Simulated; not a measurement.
**BiRu (zincblende): response to moved atoms and strain**

Aim: move atoms of BiRu (zincblende) or strain its cell, and read the forces, the stress and the rise in energy. This structure was made by substitution into a known type, so it needn't be the compound's stable form.

Method: DFT r²SCAN, scalar-relativistic, plane waves, PAW.

1 further run of the same task is left out (it didn't finish). Runs told in other sessions of the task aren't counted.

## (1) The structure to begin with

Symmetry: F-43m, No. 216, cubic system. The conventional cell has a = 6.046 Å, b = 6.046 Å, c = 6.046 Å, α = 90.00°, β = 90.00°, γ = 90.00°. Ru (site symmetry -43m) has 4 Bi at 2.62 Å in its first shell of neighbours. Bi (site symmetry -43m) is surrounded by 4 Ru at 2.62 Å.

As a file:

```xyz
2
Lattice="0.0000 3.0231 3.0231 3.0231 0.0000 3.0231 3.0231 3.0231 0.0000" Properties=species:S:1:pos:R:3 pbc="T T T"
Ru    0.0000    0.0000    0.0000
Bi    1.5115    1.5115    1.5115
```

An earlier run at r²SCAN left this cell at 27.628 Å³/atom and 0.01 GPa (10×10×10 mesh).

The changes: atom 2 (Bi) moved 0.05 Å along y; strain e1 = +0.03, atoms carried along; all atoms moved at random (σ = 0.1 Å), cell strained at random (1 %).

## (2) Atom 2 (Bi) moved 0.05 Å along y

Input file input.yaml:

```yaml
crystal:
  lattice:
    - [0.0, 3.0230893931, 3.0230893931]
    - [3.0230893931, 0.0, 3.0230893931]
    - [3.0230893931, 3.0230893931, 0.0]
  atoms:
    - { symbol: Ru, position: [0.0, 0.0, 0.0] }
    - { symbol: Bi, position: [0.258269686, 0.241730314, 0.258269686] }
basis:
  ecutwfc: 500
  ecutrho_ratio: 4
kpoints:
  mp_grid: { grid: [10, 10, 10] }
hamiltonian:
  xc: r2scan
scf:
  occupations: { method: gaussian, width: 0.05 }
output:
  forces: true
  stress: true
  eigenvalues: true
  write_density: true
  write_potential: true
  elf: true
  volumetric_format: npy
```

Run with:

```sh
$ dft run input.yaml --threads 2 --pin off --max-ram 2662MiB --backend cpu --events-out ev --progress --plain --runs-dir out
```

What it wrote, cut to the lines that bear on the results:

```text
Warning: RAYON_NUM_THREADS=2 ignored (pool sized by the plan → 2); use --threads N
[...]
Pseudopotentials: kind: paw
Pseudopotential: Ru, paw, valence charge 16, recommended cutoff 500 eV (meta_gga), Ru.paw
Pseudopotential: Bi, paw, valence charge 15, recommended cutoff 500 eV (meta_gga), Bi.paw
Functional definition: r2SCAN
[...]
Crystal: 2 atoms, lattice volume = 55.256 Å³
Basis set: ecut = 500 eV, 1411 PW (Γ), exchange–correlation on 128×128×128 points (64 copies of the dense FFT grid, shifted against one another)
Bands: 20, of which v1, the nominal top of the filled ones, is band 16 counted from 1 (15 counted from 0)
Symmetry: 4 space group operations
Space group: Imm2 (ITA 44), of the structure as read, at distance tolerance 3.8e-5 Å
k-points: 171 of 1000 (time reversal used)
[...]
SCF iter   1: F=—  HF=-18299.942807 eV  |F-HF|=—  |Δ(HF+E_count)|=         —  Δρ=5.98e-3  dr2=9.52e-3  dr2_τ=1.65e-2  ethr=1.77e-3  ⟨swp⟩=6.1  Hψ=15426  notcnv=0
[...]
SCF iter   6: F=-18299.955391 eV  HF=-18299.955391 eV  |F-HF|=7.52e-8  |Δ(HF+E_count)|=   2.29e-7  Δρ=1.51e-5  dr2=7.21e-8  dr2_τ=4.73e-9  ethr=3.23e-10  ⟨swp⟩=10.7  Hψ=27869  notcnv=0
[...]
SCF converged after 6 iterations
Free energy (F): -18299.955391 eV
[...]
E sigma→0 (E₀):  -18299.954652 eV
Entropy (-TS):   -0.001478 eV (-0.739 meV/atom)
Fermi energy:    10.804150 eV
[...]
--- Forces (eV/Å), atoms counted from 1 ---
  atom   1  Ru     0.00000000     0.55098185    -0.00000000
  atom   2  Bi    -0.00000000    -0.55098584    -0.00000000
[...]
--- Stress (GPa, compression-positive) ---
        0.175951      -0.000000      -2.081212
        0.000000      -0.014036      -0.000000
       -2.081212      -0.000000       0.175951
  P = ⅓ Tr σ = 0.1126 GPa (1.126 kbar)
--- Band table (eV; the first three rows and the last of 171) ---
  k-point 0: bands = ["-62.9026", "-32.2556", "-32.2254", "-32.1963", "-12.2601", "-12.2588", "-12.2559", "-12.2194", "-12.2191", "-1.1524", "7.8461", "7.9030", "7.9707", "9.8732", "9.8777", "14.6236", "16.1942", "16.3059", "16.3660", "18.6701"]
[...]
```

It took 26 s on 2 threads of Arm Neoverse V2, shared host; peak memory 0.62 GiB.

In short: volume 27.628 Å³/atom, pressure 0.11 GPa, a metal on this mesh.

Forces on the atoms, as numbers:

| atom | x (eV/Å) | y (eV/Å) | z (eV/Å) |
| --- | --- | --- | --- |
| Ru1 | 0.000 | 0.551 | 0.000 |
| Bi2 | 0.000 | -0.551 | 0.000 |

Axes a, b and c in the maps are those of this run's conventional cell (a, b, c = 4.275, 4.275, 6.046 Å).

Density in a lattice plane of the grid's cell (edges 4.28 and 6.05 Å, at 0.000 of the third edge), which holds Ru and Bi.

Ten even steps from ' ' (0.02 e/Å³) to '@' (10.09 e/Å³):
```
%%##==..                  ..==##
==--..        ......        ..--
....        ::--==--::        ..
          ..--++##++--..        
          ..==**%%**==..        
          ..--++**++--..        
            ..::--::..          
                                
                                
                                
                                
                                
                                
                                
                                
                                
..                              
==--..                      ..--
%%##==..                  ..==##
@@@@++..                  ..++@@
```
Columns run along the first of these edges and rows up along the second, over one cell in 16 and 20 even steps from the bottom left corner. Atoms in the plane (fractional): Ru at (0.00, 0.00), Bi at (0.50, 0.76).

ELF in the same plane.

Ten even steps from ' ' (0.01) to '@' (0.70):
```
##%%%%++==++++++++++++++==++%%%%
@@%%**==++++++++++++++++++==**%%
**++==++++++++--::--++++++++==++
======++++++--......--++++++====
----==++++++::..--..::++++++==--
::::==++++**==......==**++++==::
....--==++**++======++**++==--..
    ..--++++++++++++++++++--..  
      ..--==++++++++++==--..    
        ..--==========--..      
          ..::::--::::..        
            ..........          
....                          ..
::::......              ......::
----::......          ......::--
==--::......          ......::--
**++--......................--++
@@@@**--........::........--**@@
##%%@@++::::::------::::::++@@%%
..**@@**----==++++++==----**@@**
```
Columns run along the first of these edges and rows up along the second, over one cell in 16 and 20 even steps from the bottom left corner. Atoms in the plane (fractional): Ru at (0.00, 0.00), Bi at (0.50, 0.76).

Both are smooth fields of the valence electrons: close to the nuclei they are not physical.

## (3) Strain e1 = +0.03, atoms carried along

Input file input.yaml:

```yaml
crystal:
  lattice:
    - [0.0, 3.0230893931, 3.0230893931]
    - [3.1137820749, 0.0, 3.0230893931]
    - [3.1137820749, 3.0230893931, 0.0]
  atoms:
    - { symbol: Ru, position: [0.0, 0.0, 0.0] }
    - { symbol: Bi, position: [0.25, 0.25, 0.25] }
basis:
  ecutwfc: 500
  ecutrho_ratio: 4
kpoints:
  mp_grid: { grid: [10, 10, 10] }
hamiltonian:
  xc: r2scan
scf:
  occupations: { method: gaussian, width: 0.05 }
output:
  forces: true
  stress: true
  eigenvalues: true
```

Run with:

```sh
$ dft run input.yaml --threads 2 --pin off --max-ram 2662MiB --backend cpu --events-out ev --progress --plain --runs-dir out
```

What it wrote, cut to the lines that bear on the results:

```text
Warning: RAYON_NUM_THREADS=2 ignored (pool sized by the plan → 2); use --threads N
[...]
[... 4 set-up lines as earlier in the session ...]
[...]
Crystal: 2 atoms, lattice volume = 56.914 Å³
Basis set: ecut = 500 eV, 1435 PW (Γ), exchange–correlation on 128×128×128 points (64 copies of the dense FFT grid, shifted against one another)
Bands: 20, of which v1, the nominal top of the filled ones, is band 16 counted from 1 (15 counted from 0)
Symmetry: 8 space group operations
Space group: I-4m2 (ITA 119), of the structure as read, at distance tolerance 3.8e-5 Å
k-points: 102 of 1000 (time reversal used)
[...]
SCF iter   1: F=—  HF=-18299.943330 eV  |F-HF|=—  |Δ(HF+E_count)|=         —  Δρ=6.05e-3  dr2=9.37e-3  dr2_τ=1.61e-2  ethr=1.77e-3  ⟨swp⟩=6.0  Hψ=9200  notcnv=0
[...]
SCF iter   6: F=-18299.955233 eV  HF=-18299.955233 eV  |F-HF|=6.67e-8  |Δ(HF+E_count)|=   2.24e-7  Δρ=1.54e-5  dr2=6.79e-8  dr2_τ=3.40e-9  ethr=3.23e-10  ⟨swp⟩=6.7  Hψ=11110  notcnv=0
[...]
SCF converged after 6 iterations
Free energy (F): -18299.955233 eV
[...]
E sigma→0 (E₀):  -18299.954558 eV
Entropy (-TS):   -0.001350 eV (-0.675 meV/atom)
Fermi energy:    10.358802 eV
[...]
--- Forces (eV/Å), atoms counted from 1 ---
  atom   1  Ru     0.00000000     0.00000000     0.00000000
  atom   2  Bi     0.00000000     0.00000000    -0.00000000
[...]
--- Stress (GPa, compression-positive) ---
       -2.677307      -0.000000       0.000000
       -0.000000      -2.291500      -0.000000
        0.000000      -0.000000      -2.291500
  P = ⅓ Tr σ = -2.4201 GPa (-24.201 kbar)
--- Band table (eV; the first three rows and the last of 102) ---
  k-point 0: bands = ["-63.3526", "-32.6749", "-32.6611", "-32.6611", "-12.6900", "-12.6860", "-12.6860", "-12.6523", "-12.6483", "-1.4791", "7.5304", "7.5547", "7.5547", "9.4117", "9.4962", "14.0277", "15.5352", "15.6619", "15.6619", "18.0317"]
[...]
```

Wall time 11 s (2 threads of Arm Neoverse V2, shared host); peak memory 0.56 GiB.

Read off: volume 28.457 Å³/atom, pressure -2.42 GPa, no gap.

## (4) All atoms moved at random (σ = 0.1 Å), cell strained at random (1 %)

Input file input.yaml:

```yaml
crystal:
  lattice:
    - [-0.0158512357, 3.0481301924, 3.0368844815]
    - [3.0549697965, 0.0176290133, 3.0034042324]
    - [3.0411543467, 3.0008344935, 0.0314444631]
  atoms:
    - { symbol: Ru, position: [0.0284949553, -0.0446558042, 0.015837458] }
    - { symbol: Bi, position: [0.2215050447, 0.2946558042, 0.234162542] }
basis:
  ecutwfc: 500
  ecutrho_ratio: 4
kpoints:
  mp_grid: { grid: [10, 10, 10] }
hamiltonian:
  xc: r2scan
scf:
  occupations: { method: gaussian, width: 0.05 }
output:
  forces: true
  stress: true
  eigenvalues: true
```

Run with:

```sh
$ dft run input.yaml --threads 2 --pin off --max-ram 2662MiB --backend cpu --events-out ev --progress --plain --runs-dir out
```

What it wrote, cut to the lines that bear on the results:

```text
Warning: RAYON_NUM_THREADS=2 ignored (pool sized by the plan → 2); use --threads N
[...]
[... 4 set-up lines as earlier in the session ...]
[...]
Crystal: 2 atoms, lattice volume = 55.369 Å³
Basis set: ecut = 500 eV, 1411 PW (Γ), exchange–correlation on 128×128×128 points (64 copies of the dense FFT grid, shifted against one another)
Bands: 20, of which v1, the nominal top of the filled ones, is band 16 counted from 1 (15 counted from 0)
Symmetry: 1 space group operations
Space group: P1 (ITA 1), of the structure as read, at distance tolerance 3.8e-5 Å
k-points: 504 of 1000 (time reversal used)
[...]
SCF iter   1: F=—  HF=-18299.088918 eV  |F-HF|=—  |Δ(HF+E_count)|=         —  Δρ=7.31e-3  dr2=1.69e-2  dr2_τ=2.01e-2  ethr=1.77e-3  ⟨swp⟩=6.2  Hψ=46554  notcnv=0
[...]
SCF iter   7: F=-18299.104518 eV  HF=-18299.104518 eV  |F-HF|=5.99e-9  |Δ(HF+E_count)|=   1.14e-7  Δρ=6.07e-6  dr2=1.75e-8  dr2_τ=3.68e-9  ethr=3.23e-10  ⟨swp⟩=7.6  Hψ=47984  notcnv=0
[...]
SCF converged after 7 iterations
Free energy (F): -18299.104518 eV
[...]
E sigma→0 (E₀):  -18299.103737 eV
Entropy (-TS):   -0.001562 eV (-0.781 meV/atom)
Fermi energy:    10.799698 eV
[...]
--- Forces (eV/Å), atoms counted from 1 ---
  atom   1  Ru     3.59994807    -3.81180935     3.13154484
  atom   2  Bi    -3.59995848     3.81179183    -3.13157154
[...]
--- Stress (GPa, compression-positive) ---
        7.084151      -8.985696      14.689139
       -8.985697       4.342818     -11.701818
       14.689139     -11.701818       8.186590
  P = ⅓ Tr σ = 6.5379 GPa (65.379 kbar)
--- Band table (eV; the first three rows and the last of 504) ---
  k-point 0: bands = ["-62.9108", "-32.5240", "-32.1682", "-32.1013", "-12.4526", "-12.3944", "-12.3890", "-12.3631", "-12.3587", "-1.2649", "7.5725", "7.7486", "8.1251", "9.8484", "9.9379", "14.3307", "15.5582", "16.1822", "16.4805", "18.6277"]
[...]
```

It took 56 s on 2 threads of Arm Neoverse V2, shared host; peak memory 0.99 GiB.

In short: volume 27.684 Å³/atom, pressure 6.54 GPa, no gap.

Forces on the atoms, as numbers:

| atom | x (eV/Å) | y (eV/Å) | z (eV/Å) |
| --- | --- | --- | --- |
| Ru1 | 3.600 | -3.812 | 3.132 |
| Bi2 | -3.600 | 3.812 | -3.132 |

## (5) The distortions side by side

| change | change of free energy (meV/atom) | largest force (eV/Å) | largest change of stress (GPa) |
| --- | --- | --- | --- |
| atom 2 (Bi) moved 0.05 Å along y | 6.96 | 0.551 | 2.08 |
| strain e1 = +0.03, atoms carried along | 7.04 | 0.000 | 2.68 |
| all atoms moved at random (σ = 0.1 Å), cell strained at random (1 %) | 432.40 | 6.107 | 14.69 |

Moving atom 2 by 0.05 Å meets a restoring force of 0.551 eV/Å along the move, a force constant of about 11.0 eV/Å². The strain e1 = +0.03 changes that stress component by -2.68 GPa (compression positive), a ratio of 89 GPa; that is a secant over a finite strain with the atoms carried along, not the elastic constant. No change lowers the energy by more than 0.5 meV/atom; other distortions weren't tried. Spin–orbit coupling is left out, though the cell holds Bi; in elements this heavy it can shift levels and gaps by tenths of an eV.
